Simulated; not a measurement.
# FeO (zincblende): the equilibrium volume, part 2 of 3

Aim: the volume at which the pressure of FeO (zincblende) vanishes. The cell was built by placing the elements on the sites of a structure type; the runs don't test whether it is the stable form.

DFT PBE+U (U_eff = 4 eV on Fe 3d), scalar-relativistic, plane waves, PAW.

## Step 3: The same volume on a finer mesh

Input file input.yaml:

```yaml
crystal:
  lattice:
    - [0.0, 2.3662123432, 2.3662123432]
    - [2.3662123432, 0.0, 2.3662123432]
    - [2.3662123432, 2.3662123432, 0.0]
  atoms:
    - { symbol: Fe, position: [0.0, 0.0, 0.0], spin: 4.0 }
    - { symbol: O, position: [0.25, 0.25, 0.25] }
basis:
  ecutwfc: 420
  ecutrho_ratio: 4
kpoints:
  mp_grid: { grid: [10, 10, 10] }
hamiltonian:
  xc: pbe
  hubbard: { sites: [{ species: Fe, l: d, u_eff: 4.0 }] }
scf:
  occupations: { method: gaussian, width: 0.05 }
  lower_state_search: "off"
output:
  forces: true
  stress: true
  eigenvalues: true
  populations: true
  hubbard: { sites: [{ species: Fe, l: d }] }
magnetization:
  spin_polarized: true
checkpoint:
  read: start.run
  write: ck
  compress: false
  write_wavefunctions: false
  write_every: 100000
```

start.run holds the state that an earlier run reached from these same starting moments.

Launch:

```
dft run input.yaml --threads 2 --pin off --max-ram 2662MiB --backend cpu --events-out ev --progress --plain --runs-dir out
```

The program printed:

```text
checkpoint.read: the saved state is not known to keep all of this run's symmetry; the run is made under 1 of its 24 symmetry operations, on 504 k-points of its mesh in the place of 47
Warning: RAYON_NUM_THREADS=2 ignored (pool sized by the plan → 2); use --threads N
Fe: projections on atomic orbitals take those of the free atom [Ne] 3s2 3p6 3d6 4s2, of charge +0.00 (hamiltonian.pseudopotentials.projection_atoms); the dataset's partial waves leave at most 1.1e-6 of an orbital's norm unspanned inside its sphere
O: projections on atomic orbitals take those of the free atom [He] 2s2 2p4, of charge +0.00 (hamiltonian.pseudopotentials.projection_atoms); the dataset's partial waves leave at most 1.9e-8 of an orbital's norm unspanned inside its sphere
Engine: dft, aarch64-unknown-linux-gnu
Pseudopotentials: kind: paw
Pseudopotential: Fe, paw, valence charge 16, recommended cutoff 420 eV (normal), Fe.paw
Pseudopotential: O, paw, valence charge 6, recommended cutoff 420 eV (normal), O.paw
Functional definition: PBE
  parameter kappa = 0.804
  parameter beta = 0.06672455060314922
  exchange = pbe_x(kappa = kappa, mu = beta*pi^2/3)
  correlation = pbe_c(beta = beta)
Crystal: 2 atoms, lattice volume = 26.497 Å³
Basis set: ecut = 420 eV, 531 PW (Γ), exchange–correlation on 48×48×48 points (8 copies of the dense FFT grid, shifted against one another)
Bands: 17, of which v1, the nominal top of the filled ones, is band 11 counted from 1 (10 counted from 0)
Symmetry: 1 space group operations
k-points: 504 of 1000 (time reversal used)
Non-local potential: Fe, projectors of the file, l = 0: 3, l = 1: 2, l = 2: 3, l = 3: 1
Non-local potential: O, projectors of the file, l = 0: 2, l = 1: 2, l = 2: 1
PAW form: soft (Blöchl's): semilocal exchange-correlation on the pseudo side does not see the compensation charge
PAW one-centre angular grid: Fe, 590 points (default); XC on 64 Gauss nodes
PAW one-centre angular grid: O, 110 points (default); XC on 64 Gauss nodes
Initial density: read from a saved state, or passed on in memory by an earlier SCF of this step, an earlier step, the calling program or the single point that the run made first
Stability of the state it starts from, as read at its close in the collinear treatment: read near zero (lowest Ritz value 0.062 of the free energy's curvature over one without interaction, by its minimisation under no symmetry); nothing settles its magnetic order
Starting moments: Σ|m| = 4 μB on 1 of 2 sites; this step starts from the density that it was given
Initial wavefunctions: pseudopotential atomic-orbital guess
Functional: x = pbe(κ = 0.804, μ = 0.2195149727645171), c = pbe(β = 0.06672455060314922)
iter 1 solved again at ethr=2.29e-7 eV; its pass at ethr=3.10e-3 eV (dr2=5.04e-5 eV) is discarded
SCF iter   1: F=—  HF=-5045.948703 eV  |F-HF|=—  |Δ(HF+E_count)|=         —  Δρ=5.93e-4 (↑5.93e-4 ↓1.09e-5)  dr2=3.91e-5  dr2_m=2.16e-5  M=4.000 μB ∫|m|=4.000 μB  β_m=0.30  ethr=2.29e-7  ⟨swp⟩=3.0  Hψ=120100  notcnv=0
preconditioner: auto → none  [insulator: Δε(μ)=0.142 eV  Ē_g=13.418 eV  σ=0.050 eV  W_gap=0.93  n_scr=8 (ndim 8)  ℏωp=27.0 eV  f_vac=0.050  D(μ)=0.01/eV (n_scr^D=0)  ε∞_Penn≈5.0]
SCF iter   2: F=—  HF=-5045.948703 eV  |F-HF|=—  |Δ(HF+E_count)|=   7.12e-7  Δρ=3.80e-4 (↑3.80e-4 ↓7.30e-5)  dr2=9.57e-6  dr2_m=1.09e-5  M=4.000 μB ∫|m|=4.000 μB  β_m=0.49  ethr=1.78e-7  ⟨swp⟩=2.5  Hψ=22629  notcnv=0
SCF iter   3: F=—  HF=-5045.948712 eV  |F-HF|=—  |Δ(HF+E_count)|=   8.53e-6  Δρ=1.41e-4 (↑1.41e-4 ↓5.89e-5)  dr2=2.50e-6  dr2_m=1.82e-6  M=4.000 μB ∫|m|=4.000 μB  β_m=0.50  ethr=4.35e-8  ⟨swp⟩=2.2  Hψ=23296  notcnv=0
SCF iter   4: F=—  HF=-5045.948713 eV  |F-HF|=—  |Δ(HF+E_count)|=   1.29e-6  Δρ=4.20e-5 (↑4.20e-5 ↓3.97e-5)  dr2=1.03e-6  dr2_m=1.29e-7  M=4.000 μB ∫|m|=4.000 μB  β_m=0.42  ethr=1.14e-8  ⟨swp⟩=2.1  Hψ=24691  notcnv=0
SCF iter   5: F=-5045.948713 eV  HF=-5045.948713 eV  |F-HF|=2.06e-8  |Δ(HF+E_count)|=   1.40e-7  Δρ=2.28e-5 (↑1.05e-5 ↓2.28e-5)  dr2=3.65e-8  dr2_m=5.31e-8  M=4.000 μB ∫|m|=4.000 μB  ethr=4.55e-10  ⟨swp⟩=2.7  Hψ=57547  notcnv=0
SCF 1 converged in 5 iterations: F = -5045.948713 eV  dr2 = 3.65e-8
SCF converged after 5 iterations
Magnetization: 4.0000 μB (13.0000 up, 9.0000 down)
Absolute magnetization: 4.0000 μB (∫|ρ↑−ρ↓|, with the PAW one-centre terms)
Spin contamination: 0.0069 ħ² per cell (⟨S²⟩ above its minimum at these occupations)
Per-site moments (μB) at R_I (Å): [(3.3522309426618326, 0.845294999983295), (0.1474131457202499, 0.845294999983295)]
Free energy (F): -5045.948713 eV
Harris-Foulkes:  -5045.948713 eV  (|F-HF|=2.06e-8)
Internal energy: -5045.948703 eV  (E = F + TS)
E sigma→0 (E₀):  -5045.948708 eV
Entropy (-TS):   -0.000010 eV (-0.005 meV/atom)
Fermi energy:    9.161494 eV
--- Per-component energies (eV) ---
  E_band       = -368.273556
  E_kinetic    = 512.984045
  E_local      = -3135.347454  (includes V_loc(G=0)·N_el)
  E_nonlocal   = 280.359254
  E_hartree    = 1283.427504
  E_xc         = -187.000222
  E_vxc        = -239.612354  (∫ρ·V_xc dr)
  E_hubbard    = 0.600669  (on-site DFT+U / exact-exchange correction)
  E_vhub       = -11.290619  (the Hubbard potential's part of the band-sum identity)
  E_paw        = -1529.931539  (= ΣΔE_a)
  E_vpaw       = -342.225134  (= ΣTr[D̂ρ^β])
  E_aug_tail   = 0.003255  (compensation charges beyond the density's cutoff)
  E_ewald      = -2271.044214
  E_smearing   = -0.000010  (= −TS)
  E_closure    = -0.000000  (closes the sum)
  Σ components = -5045.948713   (vs F -5045.948713, Δ=0.00e0)
--- Forces (eV/Å), atoms counted from 1 ---
  atom   1  Fe    -0.00000006    -0.00000003     0.00000001
  atom   2  O      0.00000006     0.00000000    -0.00000002
  max |Σ_I F_I| component: 3.15e-8 eV/Å
--- Stress (GPa, compression-positive) ---
        0.075107      -0.000000      -0.000000
       -0.000000       3.129243       0.000000
        0.000000       0.000000       0.075493
  P = ⅓ Tr σ = 1.0933 GPa (10.933 kbar)
--- Band table (eV; the first three rows and the last of 1008) ---
  k-point 0 ↑: bands = ["-79.6314", "-46.7823", "-45.1082", "-45.1080", "-9.2538", "2.6685", "2.6686", "3.0736", "4.1732", "5.9924", "8.9651", "8.9651", "9.0600", "9.2160", "21.9682", "22.6153", "22.6154"]
  k-point 1 ↑: bands = ["-79.6313", "-46.7830", "-45.1094", "-45.1084", "-9.2124", "2.6528", "2.7155", "3.0823", "4.1709", "5.9635", "8.3412", "8.9104", "9.0750", "9.8540", "21.3765", "22.3368", "22.6678"]
  k-point 2 ↑: bands = ["-79.6309", "-46.7848", "-45.1127", "-45.1092", "-9.1045", "2.6414", "2.8387", "3.1256", "4.1939", "5.9008", "7.5360", "8.7565", "8.8696", "10.9144", "19.6583", "22.3231", "22.6602"]
  k-point 503 ↓: bands = ["-75.4258", "-41.9681", "-41.3806", "-41.3678", "-8.4151", "4.0685", "5.6046", "6.0319", "8.5431", "12.0836", "12.2304", "13.0941", "13.7980", "15.2114", "17.0683", "23.0084", "23.1508"]
Occupation matrices written to <dir>
--- Löwdin populations: 2 sites ---
  site symbol       q [e]    m [muB]
     0     Fe     14.7789     3.7064
     1      O      7.0768     0.2503
  spilling = 0.006559 (of n_electrons = 22.000000)
--- Occupation matrices: 1 shell (run DFT+U table (all-electron-ortho-atomic); ε = 3.69e-3) ---
  Fe0 d_3D: site group Td (-43m)
  Fe0 d_3D up     Tr n = 4.9758  λ = 0.991 0.994 0.994 0.998 0.999  [3× xz 0.33 (T2 1.00) T2(1.00) | 2× z2 0.50 (E 1.00) E(1.00)]
  Fe0 d_3D dn     Tr n = 1.2701  λ = 0.035 0.070 0.090 0.090 0.986  [x2-y2 0.75 (E 1.00) E(1.00) | xz 1.00 (T2 1.00) T2(1.00) | 2× yz 0.50 (T2 1.00) T2(1.00) | z2 0.75 (E 1.00) E(1.00)]
  Tr n, λ and their labels are of the run-group-symmetrised matrices; stabiliser: 8 of 48 elements of G0×{1,Θ} (closed), max defect 1.2e-4 at τ = 7.8e-4
```

Wall time 24 s (2 threads of Arm Neoverse V1, shared host); peak memory 0.69 GiB.

Read off: volume 13.248 Å³/atom, pressure 1.09 GPa, gap on the mesh 0.14 eV, spin moments in the atoms' spheres Fe 3.35; O 0.15 μB.

## Step 4: Stepping to 13.345 Å³/atom

Input file input.yaml:

```yaml
crystal:
  lattice:
    - [0.0, 2.3719471762, 2.3719471762]
    - [2.3719471762, 0.0, 2.3719471762]
    - [2.3719471762, 2.3719471762, 0.0]
  atoms:
    - { symbol: Fe, position: [0.0, 0.0, 0.0], spin: 3.69 }
    - { symbol: O, position: [0.25, 0.25, 0.25] }
basis:
  ecutwfc: 420
  ecutrho_ratio: 4
kpoints:
  mp_grid: { grid: [10, 10, 10] }
hamiltonian:
  xc: pbe
  hubbard:
    sites:
      - { species: Fe, l: d, u_eff: 4.0, starting_ns: start.occupation_matrices }
    ns_hold: { iters: 6 }
scf:
  occupations: { method: gaussian, width: 0.05 }
  lower_state_search: "off"
output:
  forces: true
  stress: true
  eigenvalues: true
  populations: true
  hubbard: { sites: [{ species: Fe, l: d }] }
magnetization:
  spin_polarized: true
```

start.occupation_matrices holds the open shells' occupation matrices from the neighbouring geometry.

Launch:

```
dft run input.yaml --threads 2 --pin off --max-ram 2662MiB --backend cpu --events-out ev --progress --plain --runs-dir out
```

The program printed:

```text
Warning: crystal.symmetry: narrowed to the stabiliser of the occupation matrices — unitary ops 24 → 4; lowered by the specified shell (site 0, l: d); largest admitted image defect 4.1e-8, smallest excluded 7.6e-5 — at a rounding scale rather than a splitting's, so precision (not physics) most likely lowered the group: (i) a fixed point transcribed at too few decimals — re-emit the block at full precision (to 7 decimals or more, rounded to nearest) from a symmetrised source (a converged report's `n_mat` / `n_mat_spinor`) (of a frozen-density pass: in the run whose state it reads); (ii) an ideal-frame block (an integer orbital projector, an idealised texture) on a cell whose axes stand turned off the Cartesian frame, by the skew part of `crystal.lattice` components quoted to fewer than ~8 significant digits (a pasted vc-relax cell, a converted CIF) or by a rigid turn of the whole cell — no re-emission of the block helps: idealise the lattice (type its vectors, and each `position_ang` with them, on the ideal axes at full precision, or, with the positions in fractional coordinates, give it by lengths and angles where the standard orientation, in which the cell is then laid, is the block's frame; more digits alone cure only the first) (of a frozen-density pass: in the run whose state it reads); (iii) or the lowering is deliberate and this small, and then it is physics — the group the occupation matrices admit
Warning: RAYON_NUM_THREADS=2 ignored (pool sized by the plan → 2); use --threads N
Fe: projections on atomic orbitals take those of the free atom [Ne] 3s2 3p6 3d6 4s2, of charge +0.00 (hamiltonian.pseudopotentials.projection_atoms); the dataset's partial waves leave at most 1.1e-6 of an orbital's norm unspanned inside its sphere
O: projections on atomic orbitals take those of the free atom [He] 2s2 2p4, of charge +0.00 (hamiltonian.pseudopotentials.projection_atoms); the dataset's partial waves leave at most 1.9e-8 of an orbital's norm unspanned inside its sphere
hamiltonian.hubbard.sites[].starting_ns: atoms 0 take their starting occupation matrices from start.occupation_matrices, whose run converged (SHA-256 )
Engine: dft, aarch64-unknown-linux-gnu
Pseudopotentials: kind: paw
Pseudopotential: Fe, paw, valence charge 16, recommended cutoff 420 eV (normal), Fe.paw
Pseudopotential: O, paw, valence charge 6, recommended cutoff 420 eV (normal), O.paw
Functional definition: PBE
  parameter kappa = 0.804
  parameter beta = 0.06672455060314922
  exchange = pbe_x(kappa = kappa, mu = beta*pi^2/3)
  correlation = pbe_c(beta = beta)
Crystal: 2 atoms, lattice volume = 26.690 Å³
Basis set: ecut = 420 eV, 531 PW (Γ), exchange–correlation on 48×48×48 points (8 copies of the dense FFT grid, shifted against one another)
Bands: 17, of which v1, the nominal top of the filled ones, is band 11 counted from 1 (10 counted from 0)
Symmetry: 4 space group operations
k-points: 171 of 1000 (time reversal used)
Non-local potential: Fe, projectors of the file, l = 0: 3, l = 1: 2, l = 2: 3, l = 3: 1
Non-local potential: O, projectors of the file, l = 0: 2, l = 1: 2, l = 2: 1
PAW form: soft (Blöchl's): semilocal exchange-correlation on the pseudo side does not see the compensation charge
PAW one-centre angular grid: Fe, 590 points (default); XC on 64 Gauss nodes
PAW one-centre angular grid: O, 110 points (default); XC on 64 Gauss nodes
Initial density: superposition of atomic densities (chi_scale 0.1, normalization cell, long waves kept (reshape's long-wave potential 0.00 eV rms))
Starting moments: Σ|m| = 3.69 μB on 1 of 2 sites
Initial wavefunctions: pseudopotential atomic-orbital guess
Functional: x = pbe(κ = 0.804, μ = 0.2195149727645171), c = pbe(β = 0.06672455060314922)
SCF iter   1: F=—  HF=-5046.607276 eV  |F-HF|=—  |Δ(HF+E_count)|=         —  Δρ=1.08e-1 (↑7.99e-2 ↓1.08e-1)  dr2=5.11e0  dr2_m=5.37e-1  M=4.000 μB ∫|m|=4.000 μB  β_m=1.00  ethr=3.10e-3  ⟨swp⟩=5.7  Hψ=25402  notcnv=0
preconditioner: auto → none  [insulator: Δε(μ)=0.294 eV  Ē_g=13.366 eV  σ=0.050 eV  W_gap=1.00  n_scr=8 (ndim 8)  ℏωp=26.9 eV  f_vac=0.000  D(μ)=0.00/eV (n_scr^D=0)  ε∞_Penn≈5.0]
SCF iter   2: F=—  HF=-5045.762443 eV  |F-HF|=—  |Δ(HF+E_count)|=   8.45e-1  Δρ=4.65e-2 (↑3.53e-2 ↓4.65e-2)  dr2=8.15e-1  dr2_m=7.75e-2  M=4.000 μB ∫|m|=4.000 μB  β_m=1.00  ethr=3.10e-3  ⟨swp⟩=3.0  Hψ=15286  notcnv=0  defer=485
SCF iter   3: F=—  HF=-5045.764968 eV  |F-HF|=—  |Δ(HF+E_count)|=   2.52e-3  Δρ=2.43e-2 (↑2.43e-2 ↓2.08e-2)  dr2=1.60e-1  dr2_m=1.21e-3  M=4.000 μB ∫|m|=4.000 μB  β_m=1.00  ethr=3.10e-3  ⟨swp⟩=2.0  Hψ=10132  notcnv=0  defer=523
SCF iter   4: F=—  HF=-5045.847813 eV  |F-HF|=—  |Δ(HF+E_count)|=   8.28e-2  Δρ=1.19e-2 (↑1.19e-2 ↓9.44e-3)  dr2=3.21e-2  dr2_m=5.27e-4  M=4.000 μB ∫|m|=4.000 μB  β_m=1.00  ethr=7.29e-4  ⟨swp⟩=2.3  Hψ=8255  notcnv=0  defer=523
SCF iter   5: F=—  HF=-5045.902915 eV  |F-HF|=—  |Δ(HF+E_count)|=   5.51e-2  Δρ=2.32e-3 (↑1.68e-3 ↓2.32e-3)  dr2=2.99e-3  dr2_m=9.09e-5  M=4.000 μB ∫|m|=4.000 μB  β_m=1.00  ethr=1.46e-4  ⟨swp⟩=2.7  Hψ=10206  notcnv=0  defer=523
SCF iter   6: F=—  HF=-5045.926043 eV  |F-HF|=—  |Δ(HF+E_count)|=   2.31e-2  Δρ=8.57e-4 (↑8.57e-4 ↓6.92e-4)  dr2=2.89e-4  dr2_m=5.35e-6  M=4.000 μB ∫|m|=4.000 μB  β_m=0.30  ethr=1.36e-5  ⟨swp⟩=2.0  Hψ=10433  notcnv=0  defer=519
Mixer restart at iter 6: flushing history
spin-set hold released at iteration 6 (site moments contracting): the magnetisation degrees of freedom join the quasi-Newton model from the next iteration; the mixer history was flushed
SCF iter   7: F=—  HF=-5045.937735 eV  |F-HF|=—  |Δ(HF+E_count)|=   1.17e-2  Δρ=6.32e-4 (↑6.32e-4 ↓4.39e-4)  dr2=9.12e-5  dr2_m=8.63e-6  M=4.000 μB ∫|m|=4.000 μB  β_m=0.30  ethr=1.32e-6  ⟨swp⟩=2.0  Hψ=9084  notcnv=0  defer=519
Mixer restart at iter 7: flushing history
SCF iter   8: F=—  HF=-5045.949436 eV  |F-HF|=—  |Δ(HF+E_count)|=         —  Δρ=3.05e-4 (↑3.05e-4 ↓2.60e-4)  dr2=1.90e-5  dr2_m=1.27e-5  M=4.000 μB ∫|m|=4.000 μB  β_m=0.30  ethr=4.14e-7  ⟨swp⟩=2.0  Hψ=9917  notcnv=0  defer=519
SCF iter   9: F=—  HF=-5045.949442 eV  |F-HF|=—  |Δ(HF+E_count)|=   5.93e-6  Δρ=1.89e-4 (↑1.65e-4 ↓1.89e-4)  dr2=2.19e-6  dr2_m=6.48e-6  M=4.000 μB ∫|m|=4.000 μB  β_m=0.40  ethr=8.62e-8  ⟨swp⟩=2.2  Hψ=7319  notcnv=0  defer=519
SCF iter  10: F=—  HF=-5045.949450 eV  |F-HF|=—  |Δ(HF+E_count)|=   7.67e-6  Δρ=1.14e-4 (↑1.14e-4 ↓1.07e-4)  dr2=1.93e-6  dr2_m=2.30e-6  M=4.000 μB ∫|m|=4.000 μB  β_m=0.53  ethr=9.97e-9  ⟨swp⟩=2.1  Hψ=8761  notcnv=0  defer=519
iter 11 met the thresholds in force, and the SCF goes on: an eigenvalue changes by 0.75 meV, over its tolerance of 0.50 meV (output.eigenvalues, Limitations)
SCF iter  11: F=-5045.949454 eV  HF=-5045.949454 eV  |F-HF|=3.46e-9  |Δ(HF+E_count)|=   3.74e-6  Δρ=1.27e-5 (↑1.27e-5 ↓6.41e-6)  dr2=3.05e-8  dr2_m=1.52e-8  M=4.000 μB ∫|m|=4.000 μB  β_m=0.54  ethr=4.55e-10  ⟨swp⟩=5.7  Hψ=28214  notcnv=0
SCF iter  12: F=-5045.949454 eV  HF=-5045.949454 eV  |F-HF|=2.80e-9  |Δ(HF+E_count)|=   6.86e-9  Δρ=5.81e-6 (↑3.50e-6 ↓5.81e-6)  dr2=2.93e-9  dr2_m=4.01e-9  M=4.000 μB ∫|m|=4.000 μB  ethr=1.39e-10  ⟨swp⟩=2.1  Hψ=16979  notcnv=0
SCF 1 converged in 12 iterations: F = -5045.949454 eV  dr2 = 2.93e-9
SCF converged after 12 iterations
an eigenvalue changed by more than its tolerance at an iteration that met the thresholds in force, so the SCF went on 1 time: the last check found none over its tolerance
Magnetization: 4.0000 μB (13.0000 up, 9.0000 down)
Absolute magnetization: 4.0000 μB (∫|ρ↑−ρ↓|, with the PAW one-centre terms)
Spin contamination: 0.0069 ħ² per cell (⟨S²⟩ above its minimum at these occupations)
Per-site moments (μB) at R_I (Å): [(3.3573871003784514, 0.8473436857973853), (0.14560777785291654, 0.8473436857973853)]
Free energy (F): -5045.949454 eV
Harris-Foulkes:  -5045.949454 eV  (|F-HF|=2.80e-9)
Internal energy: -5045.949443 eV  (E = F + TS)
E sigma→0 (E₀):  -5045.949448 eV
Entropy (-TS):   -0.000011 eV (-0.005 meV/atom)
Fermi energy:    9.039323 eV
--- Per-component energies (eV) ---
  E_band       = -370.441143
  E_kinetic    = 512.738169
  E_local      = -3143.972201  (includes V_loc(G=0)·N_el)
  E_nonlocal   = 280.349796
  E_hartree    = 1286.735521
  E_xc         = -186.926602
  E_vxc        = -239.510018  (∫ρ·V_xc dr)
  E_hubbard    = 0.594975  (on-site DFT+U / exact-exchange correction)
  E_vhub       = -11.298556  (the Hubbard potential's part of the band-sum identity)
  E_paw        = -1529.918754  (= ΣΔE_a)
  E_vpaw       = -342.221683  (= ΣTr[D̂ρ^β])
  E_aug_tail   = 0.002995  (compensation charges beyond the density's cutoff)
  E_ewald      = -2265.553342
  E_smearing   = -0.000011  (= −TS)
  E_closure    = -0.000000  (closes the sum)
  Σ components = -5045.949454   (vs F -5045.949454, Δ=0.00e0)
--- Specified on-site occupations, and those of the state reported ---
  electrons in the specified blocks: 6.2460 specified, 6.2442 found
  site 0 (l=d) ↓: largest change of an orbital's occupation 0.0008; electrons 1.2701 specified, 1.2680 found; spectral distance 0.0013
  site 0 (l=d) ↑: largest change of an orbital's occupation 0.0002; electrons 4.9758 specified, 4.9762 found; spectral distance 0.0002
--- Forces (eV/Å), atoms counted from 1 ---
  atom   1  Fe     0.00000000     0.00000000     0.00000000
  atom   2  O      0.00000000     0.00000000     0.00000000
  max |Σ_I F_I| component: 0.00e0 eV/Å
--- Stress (GPa, compression-positive) ---
       -0.803649       0.000000       0.000000
        0.000000       2.228588       0.000000
        0.000000       0.000000      -0.803342
  P = ⅓ Tr σ = 0.2072 GPa (2.072 kbar)
--- Band table (eV; the first three rows and the last of 342) ---
  k-point 0 ↑: bands = ["-79.7464", "-46.8979", "-45.2224", "-45.2222", "-9.3131", "2.5881", "2.5881", "2.9955", "4.0614", "5.8820", "8.8443", "8.8444", "8.9451", "9.0930", "21.8073", "22.4529", "22.4529"]
  k-point 1 ↑: bands = ["-79.7463", "-46.8986", "-45.2235", "-45.2225", "-9.2724", "2.5734", "2.6346", "3.0042", "4.0594", "5.8536", "8.2206", "8.7900", "8.9530", "9.7375", "21.2198", "22.1746", "22.5044"]
  k-point 2 ↑: bands = ["-79.7460", "-46.9003", "-45.2267", "-45.2233", "-9.1662", "2.5649", "2.7566", "3.0463", "4.0829", "5.7917", "7.4165", "8.6372", "8.7492", "10.7946", "19.5105", "22.1598", "22.4963"]
  k-point 170 ↓: bands = ["-75.5388", "-42.0792", "-41.4984", "-41.4845", "-8.3325", "3.6725", "5.8238", "5.8788", "8.6267", "10.7563", "12.2253", "12.5872", "13.5592", "15.7436", "19.1697", "20.5360", "23.1381"]
Occupation matrices written to <dir>
--- Löwdin populations: 2 sites ---
  site symbol       q [e]    m [muB]
     0     Fe     14.7776     3.7099
     1      O      7.0780     0.2472
  spilling = 0.006565 (of n_electrons = 22.000000)
--- Occupation matrices: 1 shell (run DFT+U table (all-electron-ortho-atomic); ε = 1.33e-3) ---
  Fe0 d_3D: site group Td (-43m)
  Fe0 d_3D up     Tr n = 4.9762  λ = 0.992 0.994 0.994 0.998 0.999  [xz 1.00 (T2 1.00) T2(1.00) | 2× yz 0.50 (T2 1.00) T2(1.00) | 2× z2 0.50 (E 1.00) E(1.00)]
  Fe0 d_3D dn     Tr n = 1.2680  λ = 0.035 0.069 0.089 0.089 0.986  [x2-y2 0.75 (E 1.00) E(1.00) | xz 1.00 (T2 1.00) T2(1.00) | 2× yz 0.50 (T2 1.00) T2(1.00) | z2 0.75 (E 1.00) E(1.00)]
  specified occupation → Fe0 d_3D up: matrix, ‖Δ‖_F = 0.0002, Tr Δ = -0.0004, displaced = 0.0002, d_λ = 0.0002; orbital distance = 0.0000
  specified occupation → Fe0 d_3D dn: matrix, ‖Δ‖_F = 0.0013, Tr Δ = +0.0021, displaced = 0.0014, d_λ = 0.0013; orbital distance = 0.0000
  Tr n, λ and their labels are of the run-group-symmetrised matrices; stabiliser: 8 of 48 elements of G0×{1,Θ} (closed), max defect 1.0e-4 at τ = 2.8e-4
```

It took 14 s on 2 threads of Arm Neoverse V1, shared host; peak memory 0.41 GiB.

This gives: volume 13.345 Å³/atom, pressure 0.21 GPa, gap on the mesh 0.14 eV, spin moments in the atoms' spheres Fe 3.36; O 0.15 μB.

(Part 2 of 3 ends here.)
